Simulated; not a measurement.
# MgB2Te4: from a guess to a relaxed structure, part 2 of 2

Where does this trial cell of MgB2Te4 go when cell and atoms are let free?

DFT PBE, scalar-relativistic, plane waves, PAW. Earlier steps stand in the parts before.

## Step 4: Another rough relaxation

The end of the coarse run is made exact in the group found at a tolerance of 0.06 Å and reduced to its primitive cell.

input.yaml

```yaml
crystal:
  lattice:
    - [5.6168439098, 0.0, 0.0]
    - [-2.8084219549, 4.864329515, 0.0]
    - [0.0, 0.0, 6.1638945427]
  atoms:
    - { symbol: Mg, position: [0.0, 0.0, 0.0] }
    - { symbol: B, position: [0.0, 0.0, 0.6316315009] }
    - { symbol: B, position: [0.0, 0.0, 0.3683684991] }
    - { symbol: Te, position: [0.3333333333, 0.6666666667, 0.0] }
    - { symbol: Te, position: [0.6666666667, 0.3333333333, 0.0] }
    - { symbol: Te, position: [0.3333333333, 0.6666666667, 0.5] }
    - { symbol: Te, position: [0.6666666667, 0.3333333333, 0.5] }
basis:
  ecutwfc: 420
kpoints:
  mp_grid: { grid: [6, 6, 4] }
hamiltonian:
  xc: pbe
scf:
  occupations: { method: gaussian, width: 0.1 }
  lower_state_search: "off"
output:
  forces: true
  stress: true
  eigenvalues: true
relax:
  adjacent_minimum: "off"
  f_tol: 0.04
  max_steps: 70
  cell: { stress_tol: 0.4 }
```

Command:

```
$ dft run input.yaml --threads 1 --pin off --max-ram 2048MiB --backend cpu --events-out ev --progress --plain --runs-dir out
```

Output, cut to the lines that bear on the results:

```text
[...]
relax step   3: F+E_penalty+E_count = -30150.61796877 eV  Δ(F+E_penalty+E_count) = -2.726e-4 eV  max|allowed force component| = 1.334e-2 eV/Å  Δτ_max = 0.0000 Å  P = -0.151 GPa  Ω = 169.109 Å³  stress off target by 2.47e-1 GPa  SCF on the basis re-selected at this cell (its energy is not [...]
SCF converged after 4 iterations
Free energy (F): -30150.617969 eV
[...]
E sigma→0 (E₀):  -30150.608280 eV
Entropy (-TS):   -0.019377 eV (-2.768 meV/atom)
Fermi energy:    8.676789 eV
[...]
--- Forces (eV/Å), atoms counted from 1 ---
  atom   1  Mg     0.00000000     0.00000000     0.00000000
  atom   2  B      0.00000000    -0.00000000    -0.01334054
  atom   3  B      0.00000000     0.00000000     0.01334054
  atom   4  Te     0.00000000     0.00000000     0.00000000
  atom   5  Te    -0.00000000     0.00000000    -0.00000000
[...]
  F+E_penalty+E_count = -30150.61796877 eV   max|allowed force component| = 1.334e-2 eV/Å   (the final SCF, on the basis selected at the relaxed cell)
  cell:  # Å, volume = 169.1093 Å³
    - [5.602695574879815, -6.529622472729218e-34, -6.529622472729219e-35]
    - [-2.8013477874399073, 4.852076697516579, 6.035261768790343e-19]
    - [-2.1496718604857196e-34, 7.647655646226126e-19, 6.220751224920727]
  atoms:
    - { symbol: Mg, position: [-5.006882914093124e-35, 1.5790032349674346e-35, -2.0102358801608035e-20] }
    - { symbol: B, position: [-1.203802158543113e-20, -2.407604317086226e-20, 0.6306046818412759] }
    - { symbol: B, position: [1.203802158543113e-20, 2.407604317086226e-20, 0.36939531815872395] }
    - { symbol: Te, position: [0.3333333333333333, 0.6666666666666666, -2.0102358801608035e-20] }
    - { symbol: Te, position: [0.6666666666666665, 0.3333333333333333, -2.0102358801608032e-20] }
    - { symbol: Te, position: [0.3333333333333333, 0.6666666666666666, 0.5] }
    - { symbol: Te, position: [0.6666666666666665, 0.3333333333333333, 0.5] }
```

It took 16 s on 1 thread of Intel Xeon 6975P-C (Granite Rapids), shared host; peak memory 0.52 GiB.

## Step 5: Final relaxation

The end of the coarse run is made exact in the group found at a tolerance of 0.06 Å and reduced to its primitive cell.

input.yaml

```yaml
crystal:
  lattice:
    - [5.6026955749, 0.0, 0.0]
    - [-2.8013477874, 4.8520766975, 0.0]
    - [0.0, 0.0, 6.2207512249]
  atoms:
    - { symbol: Mg, position: [0.0, 0.0, 0.0] }
    - { symbol: B, position: [0.0, 0.0, 0.6306046818] }
    - { symbol: B, position: [0.0, 0.0, 0.3693953182] }
    - { symbol: Te, position: [0.3333333333, 0.6666666667, 0.0] }
    - { symbol: Te, position: [0.6666666667, 0.3333333333, 0.0] }
    - { symbol: Te, position: [0.3333333333, 0.6666666667, 0.5] }
    - { symbol: Te, position: [0.6666666667, 0.3333333333, 0.5] }
basis:
  ecutwfc: 420
kpoints:
  mp_grid: { grid: [9, 9, 6] }
hamiltonian:
  xc: pbe
scf:
  occupations: { method: gaussian, width: 0.1 }
output:
  forces: true
  stress: true
  eigenvalues: true
relax:
  adjacent_minimum: "off"
  f_tol: 0.01
  max_steps: 80
  cell: { stress_tol: 0.05 }
```

Command:

```
$ dft run input.yaml --threads 1 --pin off --max-ram 2048MiB --backend cpu --events-out ev --progress --plain --runs-dir out
```

Output:

```text
Warning: RAYON_NUM_THREADS=1 ignored (pool sized by the plan → 1); use --threads N
[... 10 set-up lines as earlier in the session ...]
Crystal: 7 atoms, lattice volume = 169.109 Å³
Basis set: ecut = 420 eV, 3297 PW (Γ), exchange–correlation on 80×80×90 points (8 copies of the dense FFT grid, shifted against one another)
Bands: 48, of which v1, the nominal top of the filled ones, is band 40 counted from 1 (39 counted from 0)
[... 1 set-up line as earlier in the session ...]
Space group: P6/mmm (ITA 191), of the structure as read, at distance tolerance 5.5e-5 Å
k-points: 48 of 486
[... 10 set-up lines as earlier in the session ...]
SCF iter   1: F=—  HF=-30150.557785 eV  |F-HF|=—  |Δ(HF+E_count)|=         —  Δρ=4.95e-3  dr2=6.30e-2  ethr=1.77e-3  ⟨swp⟩=7.9  Hψ=9298  notcnv=0  defer=2
preconditioner: auto → Kerker (q_TF=auto, 2.408 Å⁻¹)  [metal: Δε(μ)=0.005 eV  Ē_g=7.324 eV  σ=0.100 eV  W_gap=0.03  n_scr=40 (ndim 8)  ℏωp=16.2 eV  f_vac=0.000  D(μ)=4.33/eV (n_scr^D=22)]
SCF iter   2: F=—  HF=-30150.544863 eV  |F-HF|=—  |Δ(HF+E_count)|=   1.29e-2  Δρ=2.97e-3  dr2=2.80e-2  ethr=7.88e-5  ⟨swp⟩=1.9  Hψ=2987  notcnv=0  defer=3
SCF iter   3: F=—  HF=-30150.537404 eV  |F-HF|=—  |Δ(HF+E_count)|=   7.46e-3  Δρ=5.98e-4  dr2=1.67e-3  ethr=3.50e-5  ⟨swp⟩=2.0  Hψ=2759  notcnv=0  defer=3
SCF iter   4: F=—  HF=-30150.536935 eV  |F-HF|=—  |Δ(HF+E_count)|=   4.69e-4  Δρ=3.02e-4  dr2=3.57e-4  ethr=2.09e-6  ⟨swp⟩=2.9  Hψ=4342  notcnv=0  defer=3
SCF iter   5: F=—  HF=-30150.536859 eV  |F-HF|=—  |Δ(HF+E_count)|=   7.64e-5  Δρ=1.02e-4  dr2=3.37e-5  ethr=4.46e-7  ⟨swp⟩=2.0  Hψ=2704  notcnv=0  defer=3
SCF iter   6: F=—  HF=-30150.536873 eV  |F-HF|=—  |Δ(HF+E_count)|=   1.40e-5  Δρ=3.41e-5  dr2=2.57e-6  ethr=4.21e-8  ⟨swp⟩=2.0  Hψ=2869  notcnv=0  defer=3
SCF iter   7: F=—  HF=-30150.536873 eV  |F-HF|=—  |Δ(HF+E_count)|=   1.85e-8  Δρ=7.49e-6  dr2=1.09e-7  ethr=3.21e-9  ⟨swp⟩=2.0  Hψ=4169  notcnv=0  defer=3
SCF iter   8: F=-30150.536873 eV  HF=-30150.536873 eV  |F-HF|=8.38e-9  |Δ(HF+E_count)|=   1.29e-8  Δρ=2.46e-6  dr2=1.57e-8  ethr=1.25e-10  ⟨swp⟩=10.1  Hψ=10435  notcnv=0
SCF 1 converged in 8 iterations: F = -30150.536873 eV  dr2 = 1.57e-8
relax step   1: F+E_penalty+E_count = -30150.53687312 eV  Δ(F+E_penalty+E_count) = +0.000e0 eV  max|allowed force component| = 4.830e-2 eV/Å  Δτ_max = 0.0000 Å  P = -0.273 GPa  Ω = 169.109 Å³  (8 SCF iters, dr2 threshold 1.00e-7 eV, accepted)
Crystal: 7 atoms, lattice volume = 167.129 Å³
Basis set: ecut = 420 eV, 3273 PW (Γ), exchange–correlation on 80×80×90 points (8 copies of the dense FFT grid, shifted against one another)
[... 2 set-up lines as earlier in the session ...]
iter 1 solved again at ethr=9.75e-6 eV; its pass at ethr=3.10e-3 eV (dr2=7.80e-3 eV) is discarded
SCF iter   1: F=—  HF=-30150.546236 eV  |F-HF|=—  |Δ(HF+E_count)|=         —  Δρ=1.22e-3  dr2=7.67e-3  ethr=9.75e-6  ⟨swp⟩=2.0  Hψ=11010  notcnv=0
preconditioner: auto → Kerker (q_TF=auto, 2.413 Å⁻¹)  [metal: Δε(μ)=0.045 eV  Ē_g=7.366 eV  σ=0.100 eV  W_gap=0.24  n_scr=40 (ndim 8)  ℏωp=16.2 eV  f_vac=0.000  D(μ)=4.01/eV (n_scr^D=22)]
SCF iter   2: F=—  HF=-30150.545074 eV  |F-HF|=—  |Δ(HF+E_count)|=   1.16e-3  Δρ=4.83e-4  dr2=9.98e-4  ethr=9.59e-6  ⟨swp⟩=1.6  Hψ=2341  notcnv=0
SCF iter   3: F=—  HF=-30150.544912 eV  |F-HF|=—  |Δ(HF+E_count)|=   1.62e-4  Δρ=1.73e-4  dr2=1.03e-4  ethr=1.25e-6  ⟨swp⟩=1.8  Hψ=2513  notcnv=0
SCF iter   4: F=—  HF=-30150.544912 eV  |F-HF|=—  |Δ(HF+E_count)|=   4.00e-7  Δρ=4.23e-5  dr2=8.56e-6  ethr=1.29e-7  ⟨swp⟩=2.0  Hψ=2846  notcnv=0
SCF iter   5: F=—  HF=-30150.544910 eV  |F-HF|=—  |Δ(HF+E_count)|=   1.96e-6  Δρ=1.44e-5  dr2=9.95e-7  ethr=1.07e-8  ⟨swp⟩=2.1  Hψ=3239  notcnv=0
SCF iter   6: F=-30150.544909 eV  HF=-30150.544909 eV  |F-HF|=2.40e-9  |Δ(HF+E_count)|=   2.21e-7  Δρ=3.69e-6  dr2=2.71e-8  ethr=8.75e-10  ⟨swp⟩=7.1  Hψ=9547  notcnv=0
SCF 2 converged in 6 iterations: F = -30150.544909 eV  dr2 = 2.71e-8
relax step   2: F+E_penalty+E_count = -30150.54490937 eV  Δ(F+E_penalty+E_count) = -8.036e-3 eV  max|allowed force component| = 2.851e-2 eV/Å  Δτ_max = 0.0026 Å  P = +0.118 GPa  Ω = 167.129 Å³  energy of the carried Pulay correction = +5.119e-4 eV  (6 SCF iters, dr2 threshold 7.00e-7 eV, accepted)
Crystal: 7 atoms, lattice volume = 167.673 Å³
iter 1 solved again at ethr=1.08e-6 eV; its pass at ethr=3.10e-3 eV (dr2=8.67e-4 eV) is discarded
SCF iter   1: F=—  HF=-30150.545051 eV  |F-HF|=—  |Δ(HF+E_count)|=         —  Δρ=4.88e-4  dr2=8.09e-4  ethr=1.08e-6  ⟨swp⟩=2.5  Hψ=10094  notcnv=0
preconditioner: auto → Kerker (q_TF=auto, 2.412 Å⁻¹)  [metal: Δε(μ)=0.050 eV  Ē_g=7.358 eV  σ=0.100 eV  W_gap=0.27  n_scr=40 (ndim 8)  ℏωp=16.2 eV  f_vac=0.000  D(μ)=3.99/eV (n_scr^D=22)]
SCF iter   2: F=—  HF=-30150.544928 eV  |F-HF|=—  |Δ(HF+E_count)|=   1.23e-4  Δρ=2.63e-4  dr2=1.98e-4  ethr=1.01e-6  ⟨swp⟩=1.7  Hψ=2351  notcnv=0
SCF iter   3: F=—  HF=-30150.544898 eV  |F-HF|=—  |Δ(HF+E_count)|=   2.93e-5  Δρ=7.95e-5  dr2=2.88e-5  ethr=2.47e-7  ⟨swp⟩=2.0  Hψ=2622  notcnv=0
SCF iter   4: F=—  HF=-30150.544890 eV  |F-HF|=—  |Δ(HF+E_count)|=   8.46e-6  Δρ=2.56e-5  dr2=2.06e-6  ethr=3.60e-8  ⟨swp⟩=2.0  Hψ=2855  notcnv=0
SCF iter   5: F=-30150.544889 eV  HF=-30150.544889 eV  |F-HF|=2.00e-7  |Δ(HF+E_count)|=   5.39e-7  Δρ=9.10e-6  dr2=2.78e-7  ethr=3.92e-10  ⟨swp⟩=7.2  Hψ=10666  notcnv=0
SCF 3 converged in 5 iterations: F = -30150.544889 eV  dr2 = 2.78e-7
relax step   3: F+E_penalty+E_count = -30150.54488905 eV  Δ(F+E_penalty+E_count) = +2.031e-5 eV  max|allowed force component| = 3.714e-2 eV/Å  Δτ_max = 0.0033 Å  P = -0.124 GPa  Ω = 167.673 Å³  energy of the carried Pulay correction = +3.707e-4 eV  (5 SCF iters, dr2 threshold 3.13e-7 eV, accepted)
Crystal: 7 atoms, lattice volume = 167.349 Å³
iter 1 solved again at ethr=2.92e-7 eV; its pass at ethr=3.10e-3 eV (dr2=2.33e-4 eV) is discarded
SCF iter   1: F=—  HF=-30150.545346 eV  |F-HF|=—  |Δ(HF+E_count)|=         —  Δρ=2.43e-4  dr2=2.24e-4  ethr=2.92e-7  ⟨swp⟩=2.1  Hψ=9970  notcnv=0
preconditioner: auto → Kerker (q_TF=auto, 2.413 Å⁻¹)  [metal: Δε(μ)=0.047 eV  Ē_g=7.364 eV  σ=0.100 eV  W_gap=0.26  n_scr=40 (ndim 8)  ℏωp=16.2 eV  f_vac=0.000  D(μ)=3.97/eV (n_scr^D=22)]
SCF iter   2: F=—  HF=-30150.545311 eV  |F-HF|=—  |Δ(HF+E_count)|=   3.46e-5  Δρ=1.27e-4  dr2=5.10e-5  ethr=2.81e-7  ⟨swp⟩=1.7  Hψ=2353  notcnv=0
SCF iter   3: F=—  HF=-30150.545319 eV  |F-HF|=—  |Δ(HF+E_count)|=   7.81e-6  Δρ=3.99e-5  dr2=7.28e-6  ethr=6.38e-8  ⟨swp⟩=2.0  Hψ=2627  notcnv=0
SCF iter   4: F=—  HF=-30150.545317 eV  |F-HF|=—  |Δ(HF+E_count)|=   2.17e-6  Δρ=1.26e-5  dr2=5.31e-7  ethr=9.10e-9  ⟨swp⟩=2.0  Hψ=2837  notcnv=0
SCF iter   5: F=-30150.545317 eV  HF=-30150.545317 eV  |F-HF|=4.54e-8  |Δ(HF+E_count)|=   1.47e-7  Δρ=4.60e-6  dr2=6.80e-8  ethr=2.65e-10  ⟨swp⟩=6.7  Hψ=10283  notcnv=0
SCF 4 converged in 5 iterations: F = -30150.545317 eV  dr2 = 6.80e-8
relax step   4: F+E_penalty+E_count = -30150.54531659 eV  Δ(F+E_penalty+E_count) = -4.275e-4 eV  max|allowed force component| = 2.352e-3 eV/Å  Δτ_max = 0.0016 Å  P = +0.002 GPa  Ω = 167.349 Å³  energy of the carried Pulay correction = +4.547e-4 eV  (5 SCF iters, dr2 threshold 2.12e-7 eV, accepted)
[... 1 set-up line as earlier in the session ...]
iter 1 solved again at ethr=8.51e-8 eV; its pass at ethr=3.10e-3 eV (dr2=6.81e-5 eV) is discarded
SCF iter   1: F=—  HF=-30150.544830 eV  |F-HF|=—  |Δ(HF+E_count)|=         —  Δρ=8.89e-5  dr2=3.74e-7  ethr=8.51e-8  ⟨swp⟩=4.0  Hψ=16015  notcnv=0
preconditioner: auto → Kerker (q_TF=auto, 2.413 Å⁻¹)  [metal: Δε(μ)=0.047 eV  Ē_g=7.365 eV  σ=0.100 eV  W_gap=0.26  n_scr=40 (ndim 8)  ℏωp=16.2 eV  f_vac=0.000  D(μ)=3.96/eV (n_scr^D=22)]
SCF iter   2: F=—  HF=-30150.544943 eV  |F-HF|=—  |Δ(HF+E_count)|=   1.13e-4  Δρ=4.51e-5  dr2=1.09e-7  ethr=4.68e-10  ⟨swp⟩=2.2  Hψ=4258  notcnv=0
SCF iter   3: F=—  HF=-30150.544974 eV  |F-HF|=—  |Δ(HF+E_count)|=   3.11e-5  Δρ=1.25e-6  dr2=6.66e-9  ethr=1.36e-10  ⟨swp⟩=2.0  Hψ=2883  notcnv=0
SCF iter   4: F=—  HF=-30150.544974 eV  |F-HF|=—  |Δ(HF+E_count)|=   4.19e-9  Δρ=8.11e-7  dr2=1.84e-9  ethr=8.32e-12  ⟨swp⟩=2.0  Hψ=2588  notcnv=0
SCF iter   5: F=—  HF=-30150.544974 eV  |F-HF|=—  |Δ(HF+E_count)|=   3.86e-9  Δρ=1.80e-7  dr2=1.50e-10  ethr=2.29e-12  ⟨swp⟩=2.0  Hψ=3037  notcnv=0
SCF iter   6: F=-30150.544974 eV  HF=-30150.544974 eV  |F-HF|=7.28e-12  |Δ(HF+E_count)|=  2.18e-11  Δρ=5.95e-8  dr2=3.49e-12  ethr=1.00e-12  ⟨swp⟩=6.3  Hψ=9670  notcnv=0
SCF 5 converged in 6 iterations: F = -30150.544974 eV  dr2 = 3.49e-12
relax step   5: F+E_penalty+E_count = -30150.54497445 eV  Δ(F+E_penalty+E_count) = +3.421e-4 eV  max|allowed force component| = 2.617e-3 eV/Å  Δτ_max = 0.0000 Å  P = +0.002 GPa  Ω = 167.349 Å³  stress off target by 1.08e-2 GPa  SCF on the basis re-selected at this cell (its energy is not comparable with the rows above)  (6 SCF iters)
basis re-selected at this cell: Δ(F+E_penalty+E_count) = +3.421e-4 eV, ΔP = -0.000 GPa vs the last step (what re-selecting the basis moved, of the pressure what is left beyond the Pulay correction that the steps carried, after the strain that the cell walked since its last selection, with what the two solves' SCF thresholds leave and, on support functions, any second-order correction that the steps lacked; it is no measure of the basis error at this ecutwfc). This SCF's stress stands 1.08e-2 GPa from its target on what of the cell is left free (relax.cell.stress_tol is 5.00e-2 GPa) and its largest allowed force component is 2.62e-3 eV/Å (relax.f_tol is 1.00e-2 eV/Å): within both
SCF converged after 6 iterations
Free energy (F): -30150.544974 eV
Harris-Foulkes:  -30150.544974 eV  (|F-HF|=7.28e-12)
Internal energy: -30150.525172 eV  (E = F + TS)
E sigma→0 (E₀):  -30150.535073 eV
Entropy (-TS):   -0.019802 eV (-2.829 meV/atom)
Fermi energy:    8.736207 eV
--- Per-component energies (eV) ---
  E_band       = -1358.862927
  E_kinetic    = 876.071167
  E_local      = -6596.394038  (includes V_loc(G=0)·N_el)
  E_nonlocal   = -1118.397517
  E_hartree    = 3775.699028
  E_xc         = -584.181292
  E_vxc        = -521.804022  (∫ρ·V_xc dr)
  E_paw        = -19096.674740  (= ΣΔE_a)
  E_vpaw       = -1549.735707  (= ΣTr[D̂ρ^β])
  E_aug_tail   = -0.000713  (compensation charges beyond the density's cutoff)
  E_ewald      = -7406.647066
  E_smearing   = -0.019802  (= −TS)
  E_closure    = 0.000000  (closes the sum)
  Σ components = -30150.544974   (vs F -30150.544974, Δ=0.00e0)
--- Forces (eV/Å), atoms counted from 1 ---
  atom   1  Mg     0.00000000     0.00000000     0.00000000
  atom   2  B      0.00000000    -0.00000000     0.00261711
  atom   3  B     -0.00000000     0.00000000    -0.00261711
  atom   4  Te     0.00000000     0.00000000    -0.00000000
  atom   5  Te    -0.00000000    -0.00000000     0.00000000
  atom   6  Te     0.00000000     0.00000000    -0.00000000
  atom   7  Te    -0.00000000    -0.00000000     0.00000000
  max |Σ_I F_I| component: 2.89e-18 eV/Å
--- Stress (GPa, compression-positive) ---
       -0.002695       0.000000      -0.000000
        0.000000      -0.002695       0.000000
        0.000000       0.000000       0.010756
  P = ⅓ Tr σ = 0.0018 GPa (0.018 kbar)
--- Band table (eV; the first three rows and the last of 48) ---
  k-point 0: bands = ["-66.3244", "-33.1343", "-33.1343", "-32.9679", "-28.6897", "-28.6895", "-28.6895", "-28.6817", "-28.6817", "-28.6713", "-28.6713", "-28.6685", "-28.6685", "-28.6671", "-28.4416", "-28.4302", "-28.4302", "-28.4198", "-28.4198", "-28.4181", "-28.4067", "-28.4067", "-28.3857", "-28.3857", "-4.6686", "-2.6970", "-1.9168", "0.1535", "1.4197", "2.6551", "4.2074", "4.2074", "5.2690", "5.7398", "5.7398", "5.8829", "5.8829", "6.5461", "6.9352", "8.1194", "8.1194", "10.6553", "11.2837", "11.2837", "11.8348", "11.8348", "12.6689", "12.6689"]
  k-point 1: bands = ["-66.3244", "-33.1343", "-33.1343", "-32.9679", "-28.6895", "-28.6895", "-28.6883", "-28.6816", "-28.6816", "-28.6712", "-28.6712", "-28.6685", "-28.6685", "-28.6656", "-28.4431", "-28.4303", "-28.4303", "-28.4199", "-28.4199", "-28.4196", "-28.4067", "-28.4067", "-28.3856", "-28.3856", "-4.5795", "-2.9097", "-1.8257", "-0.0802", "1.4288", "3.0640", "4.2908", "4.2908", "5.7239", "5.7247", "5.7247", "5.8132", "5.8132", "6.1328", "7.4260", "7.8736", "7.8736", "9.7054", "11.6259", "11.6259", "11.8525", "11.8525", "11.9449", "13.0260"]
  k-point 2: bands = ["-66.3244", "-33.1343", "-33.1343", "-32.9679", "-28.6895", "-28.6895", "-28.6854", "-28.6814", "-28.6814", "-28.6710", "-28.6710", "-28.6685", "-28.6685", "-28.6626", "-28.4461", "-28.4306", "-28.4306", "-28.4227", "-28.4201", "-28.4201", "-28.4067", "-28.4067", "-28.3857", "-28.3857", "-4.3188", "-3.3872", "-1.5576", "-0.5932", "1.4490", "4.0736", "4.5316", "4.5316", "5.3452", "5.3452", "5.7799", "6.0035", "6.0035", "6.8910", "7.4079", "7.4079", "7.5853", "8.4481", "10.2622", "11.8888", "11.8888", "12.3015", "12.3015", "13.0165"]
  k-point 47: bands = ["-66.3244", "-33.1343", "-33.1343", "-32.9679", "-28.7008", "-28.6889", "-28.6889", "-28.6823", "-28.6761", "-28.6761", "-28.6700", "-28.6625", "-28.6625", "-28.6571", "-28.4398", "-28.4398", "-28.4317", "-28.4254", "-28.4254", "-28.4192", "-28.4185", "-28.3923", "-28.3923", "-28.3738", "-2.7689", "-2.7689", "-2.7207", "-2.7207", "0.4441", "2.9996", "5.3372", "6.2203", "6.2203", "6.2905", "6.6896", "6.6896", "7.0192", "7.0192", "7.1000", "7.1000", "7.8276", "10.2587", "10.2587", "10.4610", "10.5279", "11.9245", "12.5656", "12.5656"]
--- Relaxed structure (4 steps of the walk, 4 accepted, 1 SCFs on fresh bases) ---
  F+E_penalty+E_count = -30150.54497445 eV   max|allowed force component| = 2.617e-3 eV/Å   (the final SCF, on the basis selected at the relaxed cell)
  cell:  # Å, volume = 167.3494 Å³
    - [5.557287733843033, -2.8633579082447897e-11, 1.215526937332928e-30]
    - [-2.77864386689672, 4.812752353662038, -2.0417408708260697e-19]
    - [8.756313587518606e-34, -2.617675443914863e-19, 6.257021431040448]
  atoms:
    - { symbol: Mg, position: [3.0207369531686596e-36, 1.9492049035593806e-36, -2.948549023006455e-36] }
    - { symbol: B, position: [-8.185706101647856e-21, -1.6371412203441775e-20, 0.6299145818634915] }
    - { symbol: B, position: [8.185706101647844e-21, 1.63714122034418e-20, 0.37008541813650847] }
    - { symbol: Te, position: [0.3333333333333335, 0.6666666666666667, 3.912045199536573e-35] }
    - { symbol: Te, position: [0.6666666666666669, 0.33333333333333337, -3.912045199536573e-35] }
    - { symbol: Te, position: [0.3333333333333335, 0.6666666666666667, 0.5] }
    - { symbol: Te, position: [0.6666666666666669, 0.33333333333333337, 0.5] }
```

It took 48 s on 1 thread of Intel Xeon 6975P-C (Granite Rapids), shared host; peak memory 0.64 GiB.

The steps of the relaxation:

| step | E - E(step 1) (eV/cell) | largest force component (eV/Å) | pressure (GPa) | volume (Å³) |
| --- | --- | --- | --- | --- |
| 1 | 0.0000 | 0.0483 | -0.27 | 169.11 |
| 2 | -0.0080 | 0.0285 | 0.12 | 167.13 |
| 3 | -0.0080 | 0.0371 | -0.12 | 167.67 |
| 4 | -0.0084 | 0.0024 | 0.00 | 167.35 |
| 5 | -0.0081 | 0.0026 | 0.00 | 167.35 |

Step 1 is the start. Step 5 repeats the geometry before it on a plane-wave basis chosen anew for that cell, so its energy need not be comparable with the rows above.

|  | before | after | change |
| --- | --- | --- | --- |
| a (Å) | 5.603 | 5.557 | -0.8 % |
| b (Å) | 5.603 | 5.557 | -0.8 % |
| c (Å) | 6.221 | 6.257 | +0.6 % |
| volume (Å³/atom) | 24.16 | 23.91 | -1.0 % |
| shortest distance (Å) | 1.625 | 1.626 | +0.1 % |
| space group (0.01 Å) | P6/mmm | P6/mmm | same |

Forces and stress were held to the start's 24 operations: a distortion of lower symmetry was not tested.

## Step 6: Summary of results

The summary covers parts 1 to 2. Changes of volume or cell count from the first structure of part 1.

| quantity | value |
| --- | --- |
| symmetry at the end (tolerance 0.05 Å) | space group P6/mmm (No. 191) |
| conventional cell | a = 5.557 Å, b = 5.557 Å, c = 6.257 Å, α = 90.00°, β = 90.00°, γ = 120.00° |
| volume | 23.91 Å³/atom |
| energy over the elements | +0.70 eV/atom |
| gap on the mesh | none (metal) |

In words: The space group P6/mmm (No. 191) is kept, and the volume per atom shrinks by 17.8 % from the first guess. With a positive formation energy it can't be a ground state. No finished test with a distortion of lower symmetry is shown, so the end may be a saddle point. The runs treat Te without spin-orbit coupling.
